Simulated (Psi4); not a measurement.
# B2PLYP/def2-SVPD (core potential, density fitting for correlation) run of CH5Bi (BiH2Me)

What is the energy change on altering one bond length of CH5Bi (BiH2Me) at B2PLYP/def2-SVPD (core potential, density fitting for correlation)? The job is set up through a Python script.

The calculation is run with Psi4 1.11.

2 further runs of the same task are left out: 1 that didn't finish, 1 set aside as unsound or not needed.

### 1 The structure to begin with

CH5Bi: 7 atoms, total charge 0, spin state singlet. As SMILES, `[H][Bi]([H])[CH3]`. The shape comes from GFN2-xTB, which is rough for such elements, and wasn't checked as a minimum.

Bond lengths: Bi1–C4 2.275 Å, Bi1–H2 1.777 Å, Bi1–H3 1.777 Å, C4–H5 1.082 Å, C4–H6 1.079 Å, C4–H7 1.082 Å. Angles: Bi1–C4–H5 109.5°, Bi1–C4–H6 109.5°, Bi1–C4–H7 109.8°, H2–Bi1–C4 91.5°, H3–Bi1–C4 91.7°, H5–C4–H6 109.3°, H5–C4–H7 109.3°, H6–C4–H7 109.3°, H2–Bi1–H3 88.8°.

### 2 A single-point energy at B2PLYP/def2-SVPD (core potential, density fitting for correlation)

The input, job.py:

```python
import psi4

psi4.set_memory('1600 MB')
psi4.set_num_threads(1)
psi4.core.set_output_file('run.log', False)

mol = psi4.geometry("""
Bi
H 1 1.776999
H 1 1.777233 2 88.80088
C 1 2.275334 2 91.49243 3 91.65708
H 4 1.081549 1 109.51546 2 69.05322
H 4 1.079176 5 109.34498 1 120.03521
H 4 1.082399 6 109.33987 5 -119.59389
symmetry c1
no_reorient
no_com
""")

options = {'basis': 'def2-SVPD', 'puream': True, 'e_convergence': 1e-09, 'd_convergence': 1e-08, 'scf_type': 'pk', 'dft_radial_points': 99, 'dft_spherical_points': 590, 'num_frozen_docc': 5}
psi4.set_options(options)

e_tot, wfn = psi4.energy('b2plyp', molecule=mol, return_wfn=True)
print(f'total energy {e_tot:.8f} hartree = {e_tot * 27.211386:.5f} eV')
for k, v in sorted(psi4.core.scalar_variables().items()):
    print(f'{k:45s} {v:18.10f}')
```

On the command line:

```console
$ python job.py
```

run.log:

```text
=> Loading Basis Set <=

    Name: DEF2-SVPD
    Role: ORBITAL
    Keyword: BASIS

    !!!  WARNING: ECP capability is in beta. Please check occupations closely.  !!!

         ---------------------------------------------------------
                                   SCF
                              RKS Reference
                        1 Threads,   1525 MiB Core
         ---------------------------------------------------------

  ==> Geometry <==

    Molecular point group: c1
    Full point group: C1

    Geometry (in Angstrom), charge = 0, multiplicity = 1:

       Center              X                  Y                   Z               Mass
    ------------   -----------------  -----------------  -----------------  -----------------
         BI          -0.155979385458    -0.003396425495    -0.004027232436   208.980399100000
         H           -0.155979385458    -0.003396425495     1.772971767564     1.007825032230
         H           -0.155979385458     1.773447369381     0.033165036924     1.007825032230
         C            2.117631547706    -0.069171008719    -0.063288015064    12.000000000000
         H            2.460618620197    -1.031537079773     0.291619934678     1.007825032230
         H            2.517845791389     0.708408544489     0.569024752925     1.007825032230
         H            2.462763252296     0.080960319824    -1.078143810671     1.007825032230

  Running in c1 symmetry.

  Rotational constants: A =      1.78146  B =      0.20461  C =      0.20438 [cm^-1]
  Rotational constants: A =  53406.88683  B =   6133.95266  C =   6127.07351 [MHz]
  Nuclear repulsion =   71.754720497701697

  Charge       = 0
  Multiplicity = 1
  Electrons    = 34
  Nalpha       = 17
  Nbeta        = 17

  ==> Algorithm <==

  SCF Algorithm Type is PK.
  DIIS enabled.
  MOM disabled.
  Fractional occupation disabled.
  Guess Type is SAD.
  Energy threshold   = 1.00e-09
  Density threshold  = 1.00e-08
  Integral threshold = 1.00e-12

  ==> Primary Basis <==

  Basis Set: DEF2-SVPD
    Blend: DEF2-SVPD
    Number of shells: 40
    Number of basis functions: 92
    Number of Cartesian functions: 97
    Spherical Harmonics?: true
    Max angular momentum: 2

  Core potential: DEF2-SVPD
    Number of shells: 4
    Number of ECP primitives: 18
    Number of ECP core electrons: 60
    Max angular momentum: 3

  ==> DFT Potential <==

   => LibXC <=

    Version 7.1.2

   => Composite Functional: B2PLYP <=

    B2PLYP Double Hybrid Exchange-Correlation Functional

    Deriv               =              1
    GGA                 =           TRUE
    Meta                =          FALSE

    Exchange Hybrid     =           TRUE
    MP2 Hybrid          =           TRUE

   => Exchange Functionals <=

    0.4700     XC_GGA_X_B88

   => Exact (HF) Exchange <=

    0.5300               HF

   => Correlation Functionals <=

    0.7300     XC_GGA_C_LYP

   => MP2 Correlation <=

    0.2700       MP2

   => LibXC Density Thresholds  <==

    XC_GGA_C_LYP:  1.00E-14
    XC_GGA_X_B88:  1.00E-15

   => Molecular Quadrature <=

    Radial Scheme          =       TREUTLER
    Pruning Scheme         =           NONE
    Nuclear Scheme         =       TREUTLER

    Blocking Scheme        =         OCTREE
    BS radius alpha        =              1
    Pruning alpha          =              1
    Radial Points          =             99
    Spherical Points       =            590
    Total Points           =         389500
    Total Blocks           =           2795
    Max Points             =            256
    Max Functions          =             92
    Weights Tolerance      =       1.00E-15

  ==> Integral Setup <==

  Using in-core PK algorithm.
   Calculation information:
      Number of atoms:                   7
      Number of AO shells:              40
      Number of primitives:             69
      Number of atomic orbitals:        97
      Number of basis functions:        92

      Integral cutoff                 1.00e-12
      Number of threads:                 1

  Performing in-core PK
  Using 18305562 doubles for integral storage.
  We computed 335409 shell quartets total.
  Whereas there are 336610 unique shell quartets.

  ==> DiskJK: Disk-Based J/K Matrices <==

    J tasked:                  Yes
    K tasked:                  Yes
    wK tasked:                  No
    Memory [MiB]:              546
    Schwarz Cutoff:          1E-12

  Cached 50.0% of DFT collocation blocks in 0.473 [GiB].

  Minimum eigenvalue in the overlap matrix is 6.3673313396E-04.
  Reciprocal condition number of the overlap matrix is 8.2597427546E-05.
    Using symmetric orthogonalization.

  ==> Pre-Iterations <==

  SCF Guess: Superposition of Atomic Densities via on-the-fly atomic UHF (no occupation information).

   -------------------------
    Irrep   Nso     Nmo
   -------------------------
     A         92      92
   -------------------------
    Total      92      92
   -------------------------

  ==> Iterations <==

                        Total Energy        Delta E     RMS |[F,P]|

   @RKS iter SAD:  -253.27414169303944   -2.53274e+02   0.00000e+00
   @RKS iter   1:  -254.91034595125339   -1.63620e+00   7.66814e-03 DIIS/ADIIS
   @RKS iter   2:  -255.01929698047061   -1.08951e-01   6.25700e-03 DIIS/ADIIS
   @RKS iter   3:  -255.19786809422783   -1.78571e-01   8.31832e-04 DIIS/ADIIS
   @RKS iter   4:  -255.20138464334593   -3.51655e-03   2.46061e-04 DIIS/ADIIS
   @RKS iter   5:  -255.20166408845927   -2.79445e-04   3.29934e-05 DIIS
   @RKS iter   6:  -255.20167217482395   -8.08636e-06   9.61001e-06 DIIS
   @RKS iter   7:  -255.20167284456122   -6.69737e-07   1.50958e-06 DIIS
   @RKS iter   8:  -255.20167286605550   -2.14943e-08   3.05328e-07 DIIS
   @RKS iter   9:  -255.20167286726803   -1.21253e-09   6.43743e-08 DIIS
   @RKS iter  10:  -255.20167286730987   -4.18368e-11   1.21087e-08 DIIS
   @RKS iter  11:  -255.20167286731061   -7.38964e-13   1.54246e-09 DIIS
  Energy and wave function converged.

  ==> Post-Iterations <==

   Electrons on quadrature grid:
      Ntotal   =   33.9999988839 ; deviation = -1.116e-06

    Orbital Energies [Eh]
    ---------------------

    Doubly Occupied:

       1A    -10.620965     2A     -6.260804     3A     -3.929801
       4A     -3.929492     5A     -3.924829     6A     -1.163263
       7A     -1.162083     8A     -1.156234     9A     -1.156221
      10A     -1.152468    11A     -0.790334    12A     -0.655466
      13A     -0.472166    14A     -0.470822    15A     -0.359689
      16A     -0.344359    17A     -0.294267

    Virtual:

      18A      0.020962    19A      0.030688    20A      0.038443
      21A      0.095403    22A      0.109093    23A      0.130971
      24A      0.131024    25A      0.152662    26A      0.154922
      27A      0.175918    28A      0.179687    29A      0.200321
      30A      0.206623    31A      0.217417    32A      0.220808
      33A      0.228616    34A      0.229623    35A      0.298124
      36A      0.318251    37A      0.329402    38A      0.337167
      39A      0.357999    40A      0.363564    41A      0.390713
      42A      0.407134    43A      0.417585    44A      0.423777
      45A      0.426935    46A      0.468305    47A      0.469272
      48A      0.482753    49A      0.487787    50A      0.520490
      51A      0.571817    52A      0.593575    53A      0.597467
      54A      0.629327    55A      0.683614    56A      0.713416
      57A      0.739559    58A      0.762865    59A      0.765905
      60A      0.915999    61A      0.951990    62A      0.963543
      63A      1.007368    64A      1.057572    65A      1.088443
      66A      1.098990    67A      1.112175    68A      1.198940
      69A      1.667431    70A      1.672852    71A      1.718156
      72A      1.783811    73A      1.808635    74A      1.812687
      75A      1.841232    76A      1.918660    77A      1.928842
      78A      1.993868    79A      2.029271    80A      2.052465
      81A      2.160308    82A      2.164726    83A      2.422721
      84A      2.655805    85A      2.657150    86A      2.934599
      87A      3.213185    88A      3.216973    89A     21.822569
      90A     21.843074    91A     21.961962    92A     54.718849

    Final Occupation by Irrep:
              A
    DOCC [    17 ]
    NA   [    17 ]
    NB   [    17 ]

  @RKS Final Energy:  -255.20167286731061

   => Energetics <=

    Nuclear Repulsion Energy =             71.7547204977016975
    One-Electron Energy =                -569.9024562213993477
    Two-Electron Energy =                 254.6927931004328514
    DFT Exchange-Correlation Energy =     -11.7467302440457857
    Empirical Dispersion Energy =           0.0000000000000000
    VV10 Nonlocal Energy =                  0.0000000000000000
    Total Energy =                       -255.2016728673106059

Computation Completed

Properties will be evaluated at   0.000000,   0.000000,   0.000000 [a0]

Properties computed using the SCF density matrix

 Multipole Moments:

 ------------------------------------------------------------------------------------
     Multipole            Electronic (a.u.)      Nuclear  (a.u.)        Total (a.u.)
 ------------------------------------------------------------------------------------

 L = 1.  Multiply by 2.5417464519 to convert [e a0] to [Debye]
 Dipole X            :        -30.6618985           30.7033863            0.0414878
 Dipole Y            :         -2.2106803            1.9553731           -0.2553072
 Dipole Z            :         -2.3702677            2.1094696           -0.2607981
 Magnitude           :                                                    0.3673128

 ------------------------------------------------------------------------------------

	total time  =         33 seconds =       0.55 minutes

   => Loading Basis Set <=

    Name: (DEF2-SVPD AUX)
    Role: RIFIT
    Keyword: DF_BASIS_MP2

	 --------------------------------------------------------
	                          DF-MP2
	      2nd-Order Density-Fitted Moller-Plesset Theory
	              RMP2 Wavefunction,   1 Threads

	 --------------------------------------------------------

   => Auxiliary Basis Set <=

  Basis Set: (DEF2-SVPD AUX)
    Blend: DEF2-SVPD-RI
    Number of shells: 100
    Number of basis functions: 316
    Number of Cartesian functions: 375
    Spherical Harmonics?: true
    Max angular momentum: 4

	 --------------------------------------------------------
	                 NBF =    92, NAUX =   316
	 --------------------------------------------------------
	   CLASS    FOCC     OCC    AOCC    AVIR     VIR    FVIR
	   PAIRS       5      17      12      75      75       0
	 --------------------------------------------------------

	-----------------------------------------------------------
	 ==================> DF-MP2 Energies <====================
	-----------------------------------------------------------
	 Reference Energy          =    -255.2016728673106059 [Eh]
	 Singles Energy            =      -0.0000000000000000 [Eh]
	 Same-Spin Energy          =      -0.0838050359965416 [Eh]
	 Opposite-Spin Energy      =      -0.2863387904645084 [Eh]
	 Correlation Energy        =      -0.3701438264610499 [Eh]
	 Total Energy              =    -255.5718166937716660 [Eh]
	-----------------------------------------------------------
	 ================> DF-SCS-MP2 Energies <==================
	-----------------------------------------------------------
	 SCS Same-Spin Scale       =       0.3333333333333333 [-]
	 SCS Opposite-Spin Scale   =       1.2000000000000000 [-]
	 SCS Same-Spin Energy      =      -0.0279350119988472 [Eh]
	 SCS Opposite-Spin Energy  =      -0.3436065485574101 [Eh]
	 SCS Correlation Energy    =      -0.3715415605562573 [Eh]
	 SCS Total Energy          =    -255.5732144278668727 [Eh]
	-----------------------------------------------------------

    B2PLYP Energy Summary
    ---------------------
    DFT Reference Energy                  =  -255.2016728673106059
    Scaled MP2 Correlation                =    -0.0999388331444835
    @Final double-hybrid DFT total energy =  -255.3016117004550836

	total time  =          0 seconds =       0.00 minutes
```

Standard output:

```text
total energy -255.30161170 hartree = -6947.11070 eV
B2PLYP DOUBLE-HYBRID CORRECTION ENERGY             -0.0999388331
B2PLYP TOTAL ENERGY                              -255.3016117005
CURRENT ENERGY                                   -255.3016117005
CURRENT REFERENCE ENERGY                         -255.2016728673
DD SOLVATION ENERGY                                 0.0000000000
DFT FUNCTIONAL TOTAL ENERGY                      -255.2016728673
DFT TOTAL ENERGY                                 -255.3016117005
DFT VV10 ENERGY                                     0.0000000000
DFT XC ENERGY                                     -11.7467302440
DOUBLE-HYBRID CORRECTION ENERGY                    -0.0999388331
GRID ELECTRONS ALPHA                               16.9999994420
GRID ELECTRONS BETA                                16.9999994420
GRID ELECTRONS TOTAL                               33.9999988839
NUCLEAR REPULSION ENERGY                           71.7547204977
ONE-ELECTRON ENERGY                              -569.9024562214
PCM POLARIZATION ENERGY                             0.0000000000
PE ENERGY                                           0.0000000000
SCF ITERATION ENERGY                             -255.2016728673
SCF ITERATIONS                                     11.0000000000
SCF TOTAL ENERGY                                 -255.2016728673
TWO-ELECTRON ENERGY                               254.6927931004
XC GRID RADIAL POINTS                              99.0000000000
XC GRID SPHERICAL POINTS                          590.0000000000
XC GRID TOTAL POINTS                           389500.0000000000
```

Run time: 36 s. Hardware: 1 thread of AMD EPYC 7R43 (Zen 3), shared host; peak memory 0.84 GiB.

(Continued in part 2 of 2.)
